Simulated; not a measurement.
Debugging a polarisability from point charges of C2H5NSi, SMILES C1=N[SiH2]C1 (Python API).

Input file `c2h5nsi.xyz`:
```text
9

C     0.28850   -0.96550   -0.78310
N     0.63720    0.20850   -1.26330
Si    0.08440    1.15270    0.08790
C    -0.29640   -0.54940    0.56270
H     0.29690   -1.93940   -1.23980
H    -0.98550    2.07710   -0.28710
H     1.30820    1.71830    0.82620
H    -1.40150   -0.75300    0.62600
H     0.15660   -0.99560    1.45340
```

`c2h5nsi_field.py`
```python
import warnings

import dft as az
import numpy as np


def main() -> None:
    warnings.simplefilter("ignore", az.DeckWarning)

    geometry = az.Crystal.molecule_from_extxyz("c2h5nsi.xyz")

    calc = geometry.calculation()
    calc = calc.basis(gaussian="def2-SVP")
    calc = calc.functional("PBE0")
    calc = calc.forces()
    centre = np.mean([site.position_ang for site in geometry.cartesian_sites], axis=0)
    field = 2 * 14.399645 * 4.0 / 30.0 ** 2


    def dipole(axis, sign):
        arm = 30.0 * np.eye(3)[axis]
        pair = [{"charge": sign * 4.0, "position_ang": (centre - arm).tolist()}, {"charge": -sign * 4.0, "position_ang": (centre + arm).tolist()}]
        deck = calc.input().set(az.key.basis.gaussian.point_charges, pair)
        return np.array(az.Session.from_dict(deck).plan().execute().report()["charge_distribution"]["dipole_moment_e_ang"])


    print(f"field {field:.4f} V/A")
    alpha = np.array([(dipole(axis, 1) - dipole(axis, -1)) / (2 * field) * 14.399645 for axis in range(3)])
    print("polarisability tensor (A^3)")
    print(np.array2string(alpha, precision=3, suppress_small=True))
    print(f"mean {np.trace(alpha) / 3:.3f} A^3 = {np.trace(alpha) / 3 / 0.14818471:.2f} bohr^3")


if __name__ == "__main__":
    main()
```

`python c2h5nsi_field.py` gives:
```text
field 0.1280 V/A
Traceback (most recent call last):
  File "c2h5nsi_field.py", line 35, in <module>
    main()
    ~~~~^^
  File "c2h5nsi_field.py", line 28, in main
    alpha = np.array([(dipole(axis, 1) - dipole(axis, -1)) / (2 * field) * 14.399645 for axis in range(3)])
                       ~~~~~~^^^^^^^^^
  File "c2h5nsi_field.py", line 24, in dipole
    return np.array(az.Session.from_dict(deck).plan().execute().report()["charge_distribution"]["dipole_moment_e_ang"])
                    ~~~~~~~~~~~~~~~~~~~~~~~~~~~~~~~~~~~~~~~~~~~~~~~~~~^^
TypeError: 'dict' object is not callable
```

What is wrong, and how is it mended?

The fault: report is a dict, not a method. The correction:

```diff
--- before
+++ after
@@ -23,3 +23,3 @@
         deck = calc.input().set(az.key.basis.gaussian.point_charges, pair)
-        return np.array(az.Session.from_dict(deck).plan().execute().report()["charge_distribution"]["dipole_moment_e_ang"])
+        return np.array(az.Session.from_dict(deck).plan().execute().report["charge_distribution"]["dipole_moment_e_ang"])
```

With that change:

```console
$ python c2h5nsi_field.py
field 0.1280 V/A
polarisability tensor (A^3)
[[ 6.016  0.275  0.001]
 [ 0.264  8.588  0.254]
 [-0.003  0.244  6.085]]
mean 6.896 A^3 = 46.54 bohr^3
```

Reading the output:
- The geometry is a force-field or estimated start, not a minimum of this method, and the basis set is short of its limit. The field of two point charges is only nearly even.
- Without diffuse functions polarisabilities are unreliable, as a rule too low, and they change with the bond lengths of this unrelaxed start.
- The whole script took 18 s on 1 thread of Arm Neoverse V1, with other jobs on the host, peak memory 0.22 GiB.

(Lines on the test bed's own set-up are left out of the output.)
